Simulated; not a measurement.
# 2 CS2 + 4 C2H6 in a periodic box: molecular dynamics, part 3 of 3

Purpose: to see how the packed molecules move, order and perhaps react. The start is relaxed first. Runs: 300 steps of 0.5 fs under a Langevin thermostat at 350 K; 400 steps of 0.5 fs under a Langevin thermostat at 350 K. The molecules were packed at random to 0.724 g/cm³.

DFT PBE+D3(BJ), plane waves, PAW, scalar-relativistic, no spin polarisation. Earlier steps stand in the parts before.

## Step 11: Snapshots as a file

Positions (Å) and forces (eV/Å):

```xyz
38
Lattice="8.549 0.000 0.000 0.000 8.549 0.000 0.000 0.000 8.549" Properties=species:S:1:pos:R:3:forces:R:3 pbc="T T T" time_fs=66.5 T=379 dE=-0.5913
S     4.866    6.598    2.630    0.174   -0.833   -0.117
C     5.449    5.281    1.977   -0.087    1.029    0.149
S     6.118    4.094    1.221   -0.163   -0.192    0.141
S     4.055    8.763    8.626    0.474   -0.524   -0.898
C     4.669    7.968    7.403   -0.272   -0.030   -0.335
S     5.189    7.189    6.118   -0.267    0.603    1.184
C     8.686    1.045    3.992   -2.312   -0.120    0.561
C     8.903    1.129    2.482    0.450   -0.187    1.017
H     8.499    2.039    4.498    0.340   -0.733   -0.572
H     7.741    0.417    4.219    1.163    0.782   -0.238
H     9.500    0.565    4.481    0.707   -0.534    0.626
H     8.695    0.123    2.033    0.517    0.896   -0.060
H     8.193    1.863    2.180   -0.777    0.465   -1.013
H     9.905    1.582    2.302   -0.358   -0.683   -0.334
C     1.855    4.782    6.483   -1.166   -2.236    0.375
C     1.000    5.390    7.648   -0.187   -0.801   -0.829
H     1.317    4.823    5.490    0.408    0.239    0.822
H     2.888    5.132    6.340   -0.196    0.122    0.276
H     1.880    3.617    6.721    0.307    2.052   -0.530
H     1.474    5.282    8.627    0.091   -0.389    0.096
H     0.800    6.452    7.575   -0.103    0.548   -0.418
H     0.005    4.854    7.637    0.808    0.516    0.242
C     8.809    1.007    7.438   -0.575   -0.127    0.799
C     7.497    1.694    7.868    0.311   -0.820   -1.150
H     9.406    0.671    8.308    0.077    0.580   -0.165
H     8.595    0.088    6.931   -0.220   -0.783   -0.696
H     9.357    1.650    6.763    0.536    0.149   -0.135
H     6.758    1.724    7.017    0.570    0.133    0.713
H     7.064    1.151    8.699   -0.351   -0.033    0.267
H     7.775    2.686    8.171   -0.231    0.804    0.273
C     4.542    2.461    5.212   -1.901   -1.622   -0.462
C     3.360    2.201    4.251   -0.727   -2.425    1.645
H     5.289    1.713    5.142    0.959   -1.083   -0.261
H     5.004    3.371    4.992    0.681    1.840   -0.009
H     4.138    2.357    6.214    0.131    0.595    0.476
H     2.758    3.068    4.250   -0.957    1.207   -0.272
H     3.587    1.912    3.237    0.472    0.018   -0.542
H     2.631    1.345    4.654    1.674    1.575   -0.627
38
Lattice="8.549 0.000 0.000 0.000 8.549 0.000 0.000 0.000 8.549" Properties=species:S:1:pos:R:3:forces:R:3 pbc="T T T" time_fs=133.5 T=289 dE=-0.2505
S     5.011    6.693    2.538    0.138   -0.263    0.169
C     5.585    5.388    1.889   -0.236    0.471   -0.046
S     6.130    4.137    1.142    0.138   -0.302   -0.002
S     3.951    8.871    8.742    0.054    0.132   -0.620
C     4.489    8.226    7.418    0.616   -1.086   -0.714
S     5.076    7.397    6.179   -0.595    1.111    1.250
C     8.532    0.808    3.814    0.226    1.430    1.190
C     9.097    1.122    2.424    2.394   -0.579   -0.992
H     9.129    1.389    4.626   -0.971   -0.778   -1.121
H     7.430    1.057    3.985    1.270   -0.374   -0.380
H     8.740   -0.248    4.009   -0.430   -0.082    0.280
H     9.649    0.200    2.059   -0.700    0.442    0.188
H     8.435    1.373    1.590   -0.295    0.118    0.512
H    10.008    1.825    2.355   -1.477   -0.265    0.525
C     1.921    5.186    6.223   -0.287   -1.545    0.286
C     0.908    5.475    7.369   -2.039   -0.007   -1.800
H     1.578    5.224    5.137   -0.086    0.015    1.339
H     2.620    5.979    6.380    1.244    0.331   -0.406
H     2.421    4.139    6.384   -0.683    1.791   -0.258
H     1.385    5.492    8.337    0.300   -0.149    0.466
H     0.377    6.475    7.234    0.775   -1.032    0.085
H     0.064    4.730    7.352    0.635    0.359    0.318
C     8.996    0.493    7.306    0.559    0.170    1.908
C     8.025    1.569    7.810   -0.328    0.221   -1.323
H     9.369   -0.073    8.202   -0.090    0.207   -0.692
H     8.525   -0.207    6.647   -0.514   -0.506   -0.502
H     9.881    0.889    6.788   -0.116    0.195    0.068
H     7.583    2.051    6.919   -0.021    0.153    0.103
H     7.156    1.172    8.365    0.383   -0.070    0.066
H     8.517    2.372    8.370    0.035   -0.105    0.119
C     4.774    2.809    5.184   -1.859   -2.175   -0.383
C     3.811    2.141    4.181   -0.991   -3.033    1.901
H     5.547    2.106    5.399    0.730   -0.583    0.598
H     5.173    3.497    4.548    1.568    2.908   -0.986
H     4.292    3.190    6.073   -0.008    0.246    0.250
H     2.873    2.651    4.030   -0.405    0.557   -0.069
H     4.282    1.985    3.236    0.511    0.075   -0.955
H     3.488    1.035    4.502    0.547    1.999   -0.372
38
Lattice="8.549 0.000 0.000 0.000 8.549 0.000 0.000 0.000 8.549" Properties=species:S:1:pos:R:3:forces:R:3 pbc="T T T" time_fs=200.0 T=328 dE=-0.3705
S     5.156    6.671    2.487    0.371   -0.654   -0.173
C     5.720    5.383    1.770   -0.428    0.654    0.255
S     6.219    4.119    1.010    0.124   -0.103    0.003
S     3.865    8.878    8.768   -0.766    0.773    1.122
C     4.484    8.285    7.503    0.992   -0.869   -1.483
S     5.174    7.631    6.249   -0.178    0.154    0.318
C     8.160    0.765    3.650    0.526    1.422    1.900
C     9.339    0.993    2.714    1.828    0.789   -1.879
H     8.371    0.291    4.650    0.275    0.038   -0.930
H     7.701    1.725    3.975    0.270   -0.101   -0.253
H     7.336    0.248    3.227   -0.689   -0.874   -0.762
H    10.394    0.730    3.037   -1.231   -0.298    0.279
H     9.204    0.436    1.738    0.068    0.359    0.851
H     9.582    2.081    2.347   -1.078   -1.358    0.790
C     1.742    5.397    5.903   -1.028   -2.433   -0.837
C     0.907    5.165    7.205   -0.938    0.363   -0.921
H     0.958    5.291    5.089    0.875   -0.065    0.320
H     2.137    6.374    5.738    0.652    0.849    0.288
H     2.560    4.556    5.684   -1.541    1.741    0.667
H     1.484    5.218    8.107    0.491    0.335    0.738
H    -0.032    5.848    7.305    1.597   -0.931   -0.276
H     0.536    4.127    7.164   -0.131    0.194    0.030
C     8.908    0.140    7.431   -0.582    0.815    1.586
C     8.383    1.605    7.361   -1.075   -1.204   -0.695
H     8.842   -0.280    8.473    0.097    0.455   -0.594
H     8.358   -0.571    6.854   -0.703   -0.370   -0.853
H     9.923    0.073    7.129    1.237   -0.063   -0.272
H     8.701    2.134    6.438    0.178   -0.164    0.557
H     7.269    1.558    7.278    0.433    0.143    0.154
H     8.603    2.149    8.275    0.334    0.307    0.064
C     4.965    3.029    4.870    1.022   -0.159    1.913
C     4.202    2.053    4.041    0.530   -1.856    0.909
H     6.047    2.833    4.976   -0.157   -0.503   -0.051
H     4.980    4.065    4.646   -0.492    1.267   -1.203
H     4.579    3.071    5.894   -0.051   -0.314    0.321
H     3.196    2.433    3.849   -0.124   -0.430   -0.195
H     4.771    1.837    3.151   -0.111    0.152   -1.003
H     4.230    0.993    4.565   -0.595    1.943   -0.687
```

On run 2: Against a set 350 K the second half averages 338 K with a spread of 25 K (in equilibrium 38 atoms would scatter by about 46 K, over a far longer run). Over the second half H atoms stand 1.1 Å (root mean square) from where they began, and the farthest move is 2.4 Å.

## Step 12: Results

This closing draws on all 3 parts.

```
                                    quantity                                    value
                     relaxation of the start                  4 moves, 1.101 eV lower
                               run 1: length                      300 steps of 0.5 fs
     run 1: temperature, first and last step                            341 and 360 K
             run 1: temperature, second half            mean 356 K, from 266 to 463 K
        run 1: potential energy, second half  +34 meV/atom from this run's first step
run 1: mean square displacement, second half             H 0.665, C 0.147, S 0.073 Å²
                               run 2: length                      400 steps of 0.5 fs
     run 2: temperature, first and last step                            341 and 328 K
             run 2: temperature, second half            mean 338 K, from 279 to 393 K
        run 2: potential energy, second half  -12 meV/atom from this run's first step
run 2: mean square displacement, second half               H 1.2, C 0.436, S 0.172 Å²
```

Mean temperatures of the second halves: 356 K, 338 K. In the last run: over the second half H atoms stand 1.1 Å (root mean square) from where they began, and the farthest move is 2.4 Å. A run of 200 fs with 38 atoms shows the motion but fixes no equilibrium value. The nuclei move classically, without zero-point motion, which matters most for hydrogen. The settings are cheap ones for dynamics (low accuracy level or one k-point).

Wall-clock times with 38 atoms in the input: PBE-D3(BJ) relaxation, 12 s; PBE-D3(BJ) dynamics run (2 runs), 7.7 to 10 min each. They ran on one thread of Intel Xeon 6975P-C (Granite Rapids). Launch command: `dft run input.yaml --threads 1 --pin off --max-ram 3072MiB --backend cpu --events-out ev --progress --plain --runs-dir out`. Each time covers all that its run computed. The hosts were shared with other jobs. The program was a development build.
